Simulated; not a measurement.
Predict the output of the script below (unnamed code through its Python package).

Script `freq_ch2bcl2f.py`:
```python
"""Harmonic frequencies of CH2BCl2F at its relaxed geometry."""

import itertools

import dft as az
from ase import Atoms
from ase.data import atomic_numbers, covalent_radii
import numpy as np

BASIS = "def2-SVP"
FUNCTIONAL = "hf"

atoms = Atoms(["F", "B", "Cl", "C", "Cl", "H", "H"], positions=[
    (1.7474, -0.7833, 0.8148),
    (0.3582, -0.7486, 0.2546),
    (-0.5435, -2.3481, -0.0175),
    (-0.2871, 0.6351, -0.0955),
    (0.5685, 1.4817, -1.3566),
    (-0.4236, 1.2661, 0.8206),
    (-1.3587, 0.4291, -0.4661),
])
ch2bcl2f = az.Crystal.molecule_from_ase(atoms)

calc = ch2bcl2f.calculation().basis(gaussian=BASIS).functional(FUNCTIONAL)
symbols = [site.symbol for site in ch2bcl2f.cartesian_sites]
start = np.array([site.position_ang for site in ch2bcl2f.cartesian_sites], dtype=float)
summary = calc.relax(force_tolerance=0.003).run(threads=1, pin="off").report
end = np.array(summary["positions_ang"])

# pairs closer than 1.2 times the sum of covalent radii, before or after
radius = [covalent_radii[atomic_numbers[s]] for s in symbols]
span = lambda where, i, j: np.linalg.norm(where[i] - where[j])
bonded = [(i, j) for i, j in itertools.combinations(range(len(symbols)), 2) if min(span(start, i, j), span(end, i, j)) < 1.2 * (radius[i] + radius[j])]
print("pair        before    after (A)")
for i, j in bonded:
    print(f"{symbols[i]}{i}-{symbols[j]}{j}".ljust(10), f"{span(start, i, j):8.4f} {span(end, i, j):8.4f}")

# frequencies need a stationary point, so they are taken at the relaxed geometry
minimum = az.Crystal.molecule()
for symbol, place in zip(symbols, end):
    minimum = minimum.atom(symbol, place.tolist())
vibrating = (
    minimum.calculation()
    .basis(gaussian=BASIS)
    .functional(FUNCTIONAL)
    .phonons(temperatures=(298.15, 498.15, 100))
)
vib = vibrating.run(threads=1, pin="off").report["vibrations"]
sums = vib["harmonic_sums"]
modes = [m["omega_inv_cm"] for m in sums["modes_at_gamma"] if m["rigid_motion"] == "no"]
print("frequencies (1/cm):", " ".join(f"{w:.0f}" for w in modes))
print("imaginary modes:", sum(w < 0 for w in modes), " zero-point energy:", round(sums["zero_point_energy_ev"], 4), "eV")
print("T (K)   F_vib (eV)   S_vib (meV/K)   C_vib (meV/K)")
for row in zip(sums["temperatures_k"], sums["vibrational_free_energy_ev"], vib["entropy_ev_per_k"], vib["heat_capacity_ev_per_k"]):
    print(f"{row[0]:6.1f} {row[1]:11.4f} {1000 * row[2]:13.4f} {1000 * row[3]:15.4f}")
```

Running `python freq_ch2bcl2f.py` prints:
```text
pair        before    after (A)
F0-B1        1.4983   1.3044
B1-Cl2       1.8562   1.7586
B1-C3        1.5664   1.5797
C3-Cl4       1.7433   1.8061
C3-H5        1.1207   1.0870
C3-H6        1.1524   1.0845
frequencies (1/cm): 35 150 297 409 571 694 757 910 1132 1207 1352 1456 1577 3265 3349
imaginary modes: 0  zero-point energy: 1.0638 eV
T (K)   F_vib (eV)   S_vib (meV/K)   C_vib (meV/K)
 298.1      0.9841        0.5161          0.4720
 398.1      0.9247        0.6713          0.6037
 498.1      0.8501        0.8187          0.7121
```

The frequencies are harmonic and unscaled, in a modest basis. The result belongs to the one conformer reached from this start, and soft torsions count as harmonic oscillators. Finished in 91 s on 1 thread of Arm Neoverse V1, with other jobs on the host, peak memory 0.24 GiB.
